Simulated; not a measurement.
# Filling a parabolic well with ω = 1.27 hartree*, 1 to 9 electrons, part 2 of 2

a radial solver, non-relativistic spin-polarised Kohn-Sham, PBEsol, spherically averaged shells. Earlier steps stand in the parts before.

## (8) 7 electrons

Next run: add 1p down. The run's settings:

```ini
kind = parabolic
xc = PBESOL
omega = 1.27  # hartree
z = 0  # e
electrons = 7
background = 0  # e
configuration = 1s2 1p(up 3, down 2)
```

From the run's result record (rounded, not every field):

```text
{
  "status": "converged",
  "energy_total [hartree]": 32.4727717,
  "energy_kinetic [hartree]": 7.319758,
  "energy_external [hartree]": 13.33248,
  "energy_hartree [hartree]": 15.11187,
  "energy_xc [hartree]": -3.291327,
  "energy_background [hartree]": 0.0,
  "orbitals [level, occupation, hartree, mean radius in bohr]": [
    ["1s up", 1, 6.02054, 1.22069],
    ["1p up", 3, 6.8849, 1.54603],
    ["1s down", 1, 6.05832, 1.21761],
    ["1p down", 2, 6.92642, 1.54756]
  ],
  "r2_mean [bohr^2]": 2.361758,
  "mag [bohr magneton]": 1,
  "err": 1.3e-10
}
```

Next run: add 1d up. Changed: configuration = 1s2 1p(up 3, down 1) 1d(up 1, down 0).

Result:

```text
{
  "status": "converged",
  "energy_total [hartree]": 33.3471811,
  "energy_kinetic [hartree]": 7.988002,
  "energy_external [hartree]": 13.8419,
  "energy_hartree [hartree]": 14.83297,
  "energy_xc [hartree]": -3.315691,
  "energy_background [hartree]": 0.0,
  "orbitals [level, occupation, hartree, mean radius in bohr]": [
    ["1s up", 1, 5.94605, 1.21582],
    ["1p up", 3, 6.81735, 1.54012],
    ["1d up", 1, 7.77894, 1.78594],
    ["1s down", 1, 6.04997, 1.19879],
    ["1p down", 1, 6.94388, 1.53759]
  ],
  "r2_mean [bohr^2]": 2.451998,
  "mag [bohr magneton]": 3,
  "err": 9.2e-11
}
```

Next run: add 1d down. Changed: configuration = 1s2 1p(up 3, down 1) 1d(up 0, down 1).

Result:

```text
{
  "status": "converged",
  "energy_total [hartree]": 33.4256205,
  "energy_kinetic [hartree]": 7.971681,
  "energy_external [hartree]": 13.86656,
  "energy_hartree [hartree]": 14.82171,
  "energy_xc [hartree]": -3.234332,
  "energy_background [hartree]": 0.0,
  "orbitals [level, occupation, hartree, mean radius in bohr]": [
    ["1s up", 1, 5.96451, 1.20703],
    ["1p up", 3, 6.84793, 1.53505],
    ["1s down", 1, 6.01863, 1.21292],
    ["1p down", 1, 6.89278, 1.54653],
    ["1d down", 1, 7.84619, 1.79512]
  ],
  "r2_mean [bohr^2]": 2.456367,
  "mag [bohr magneton]": 1,
  "err": 1.2e-10
}
```

| candidate | configuration | above the lowest (hartree*) |
| --- | --- | --- |
| add 1p down | 1s2 1p(up 3, down 2) | lowest |
| add 1d up | 1s2 1p(up 3, down 1) 1d(up 1, down 0) | 0.874 |
| add 1d down | 1s2 1p(up 3, down 1) 1d(up 0, down 1) | 0.953 |

The series goes on from 1s2 1p(up 3, down 2).

## (9) 8 electrons

Next run: add 1p down. The run's settings:

```ini
kind = parabolic
xc = PBESOL
omega = 1.27  # hartree
z = 0  # e
electrons = 8
background = 0  # e
configuration = 1s2 1p6
```

From the run's result record (rounded, not every field):

```text
{
  "status": "converged",
  "energy_total [hartree]": 39.6459797,
  "energy_kinetic [hartree]": 8.217301,
  "energy_external [hartree]": 16.03458,
  "energy_hartree [hartree]": 19.21059,
  "energy_xc [hartree]": -3.816493,
  "energy_background [hartree]": 0.0,
  "orbitals [level, occupation, hartree, mean radius in bohr]": [
    ["1s up", 1, 6.59035, 1.24644],
    ["1p up", 3, 7.41952, 1.57577],
    ["1s down", 1, 6.59035, 1.24644],
    ["1p down", 3, 7.41952, 1.57577]
  ],
  "r2_mean [bohr^2]": 2.485365,
  "mag [bohr magneton]": 0,
  "err": 1.3e-09
}
```

Next run: add 1d up. Changed: configuration = 1s2 1p(up 3, down 2) 1d(up 1, down 0).

Result:

```text
{
  "status": "converged",
  "energy_total [hartree]": 40.5319833,
  "energy_kinetic [hartree]": 8.870379,
  "energy_external [hartree]": 16.54522,
  "energy_hartree [hartree]": 18.91246,
  "energy_xc [hartree]": -3.796071,
  "energy_background [hartree]": 0.0,
  "orbitals [level, occupation, hartree, mean radius in bohr]": [
    ["1s up", 1, 6.51896, 1.24184],
    ["1p up", 3, 7.35428, 1.5703],
    ["1d up", 1, 8.27962, 1.81623],
    ["1s down", 1, 6.57598, 1.22981],
    ["1p down", 2, 7.42651, 1.5665]
  ],
  "r2_mean [bohr^2]": 2.564514,
  "mag [bohr magneton]": 2,
  "err": 1.1e-10
}
```

Next run: add 1d down. Changed: configuration = 1s2 1p(up 3, down 2) 1d(up 0, down 1).

Result:

```text
{
  "status": "converged",
  "energy_total [hartree]": 40.5663563,
  "energy_kinetic [hartree]": 8.863549,
  "energy_external [hartree]": 16.55613,
  "energy_hartree [hartree]": 18.90717,
  "energy_xc [hartree]": -3.760487,
  "energy_background [hartree]": 0.0,
  "orbitals [level, occupation, hartree, mean radius in bohr]": [
    ["1s up", 1, 6.53816, 1.23282],
    ["1p up", 3, 7.38519, 1.56494],
    ["1s down", 1, 6.55194, 1.24079],
    ["1p down", 2, 7.38816, 1.57327],
    ["1d down", 1, 8.30992, 1.82034]
  ],
  "r2_mean [bohr^2]": 2.566205,
  "mag [bohr magneton]": 0,
  "err": 1.6e-10
}
```

| candidate | configuration | above the lowest (hartree*) |
| --- | --- | --- |
| add 1p down | 1s2 1p6 | lowest |
| add 1d up | 1s2 1p(up 3, down 2) 1d(up 1, down 0) | 0.886 |
| add 1d down | 1s2 1p(up 3, down 2) 1d(up 0, down 1) | 0.920 |

Lowest: 1s2 1p6.

## (10) Electron number 9

Next run: add 1d up. The run's settings:

```ini
kind = parabolic
xc = PBESOL
omega = 1.27  # hartree
z = 0  # e
electrons = 9
background = 0  # e
configuration = 1s2 1p6 1d(up 1, down 0)
```

From the run's result record (rounded, not every field):

```text
{
  "status": "converged",
  "energy_total [hartree]": 48.2003191,
  "energy_kinetic [hartree]": 9.701951,
  "energy_external [hartree]": 19.39141,
  "energy_hartree [hartree]": 23.42091,
  "energy_xc [hartree]": -4.313953,
  "energy_background [hartree]": 0.0,
  "orbitals [level, occupation, hartree, mean radius in bohr]": [
    ["1s up", 1, 7.07686, 1.26756],
    ["1p up", 3, 7.87878, 1.5998],
    ["1d up", 1, 8.77062, 1.84572],
    ["1s down", 1, 7.09648, 1.25829],
    ["1p down", 3, 7.90974, 1.59425]
  ],
  "r2_mean [bohr^2]": 2.671711,
  "mag [bohr magneton]": 1,
  "err": 4.1e-10
}
```

Next run: add 2s up. Changed: configuration = 1s2 1p6 2s(up 1, down 0).

Result:

```text
{
  "status": "converged",
  "energy_total [hartree]": 48.3647311,
  "energy_kinetic [hartree]": 9.695437,
  "energy_external [hartree]": 19.44417,
  "energy_hartree [hartree]": 23.524,
  "energy_xc [hartree]": -4.298879,
  "energy_background [hartree]": 0.0,
  "orbitals [level, occupation, hartree, mean radius in bohr]": [
    ["1s up", 1, 7.09904, 1.27641],
    ["1p up", 3, 7.89001, 1.60874],
    ["2s up", 1, 8.94019, 1.64511],
    ["1s down", 1, 7.13844, 1.29361],
    ["1p down", 3, 7.91072, 1.60582]
  ],
  "r2_mean [bohr^2]": 2.67898,
  "mag [bohr magneton]": 1,
  "err": 5.7e-10
}
```

Next run: move 1d up to 2s up: the same state as a run above.

| candidate | configuration | above the lowest (hartree*) |
| --- | --- | --- |
| add 1d up | 1s2 1p6 1d(up 1, down 0) | lowest |
| add 2s up | 1s2 1p6 2s(up 1, down 0) | 0.164 |
| move 1d up to 2s up | 1s2 1p6 2s(up 1, down 0) | 0.164 |

Lowest: 1s2 1p6 1d(up 1, down 0).

From the same record, its empty bound levels (hartree) and its density (bohr, e/bohr³):

```text
empty: [["2s up", 8.9354], ["1f up", 9.7333], ["2p up", 9.9509], ["1d down", 8.8075], ["2s down", 8.96], ["1f down", 9.7719], ["2p down", 9.974]]
r: [0.06538, 0.2297, 0.394, 0.5583, 0.7225, 0.8868, 1.051, 1.215, 1.38, 1.544, 1.708, 1.873, 2.037, 2.201, 2.365, 2.53, 2.694, 2.858, 3.023, 3.187]
n: [0.2309, 0.2438, 0.2676, 0.2959, 0.3206, 0.3342, 0.3317, 0.3112, 0.2744, 0.2267, 0.1747, 0.1248, 0.08274, 0.05069, 0.02869, 0.01496, 0.007258, 0.003264, 0.001351, 0.0005202]
```

## (11) The series side by side

| N | configuration | unpaired | chemical potential (hartree*) | addition energy (hartree*) | rms radius (bohr*) |
| --- | --- | --- | --- | --- | --- |
| 1 | 1s(up 1, down 0) | 1 | 1.927 | 0.827 | 1.09 |
| 2 | 1s2 | 0 | 2.754 | 1.69 | 1.15 |
| 3 | 1s2 1p(up 1, down 0) | 1 | 4.440 | 0.530 | 1.30 |
| 4 | 1s2 1p(up 2, down 0) | 2 | 4.970 | 0.538 | 1.38 |
| 5 | 1s2 1p(up 3, down 0) | 3 | 5.508 | 0.685 | 1.44 |
| 6 | 1s2 1p(up 3, down 1) | 2 | 6.194 | 0.486 | 1.49 |
| 7 | 1s2 1p(up 3, down 2) | 1 | 6.680 | 0.493 | 1.54 |
| 8 | 1s2 1p6 | 0 | 7.173 | 1.38 | 1.58 |
| 9 | 1s2 1p6 1d(up 1, down 0) | 1 | 8.554 | - | 1.63 |

Chemical potential E(N) - E(N-1); addition energy E(N+1) + E(N-1) - 2E(N).

Density of N = 9:

r (bohr*), 1000 × density and a bar:
```
     0.07     230.91 #####################
     0.31     254.68 #######################
     0.56     295.87 ###########################
     0.80     329.17 ##############################
     1.05     331.70 ##############################
     1.30     294.44 ###########################
     1.54     226.68 ####################
     1.79     149.23 #############
     2.04      82.75 #######
     2.28      38.51 ###
     2.53      14.96 #
     2.78       4.91 
     3.02       1.35 
     3.27       0.31
```

## (12) Results

What follows sums up all 2 parts.

| quantity | value |
| --- | --- |
| closed shells at N | 2 and 8 |
| largest addition energy | 1.69 hartree* at N = 2 (of N = 1 to 8) |
| most unpaired electrons | 3 at N = 5 |
| configuration at N = 9 | 1s2 1p6 1d(up 1, down 0) |

**Reading.** All occupied shells are full at N = 2 and 8; the largest second difference falls on N = 2. The largest moment in range is 3, first at N = 5: exchange favours parallel spins in open shells. The model keeps every shell spherical, so real clusters and dots, which can deform, may order levels otherwise.
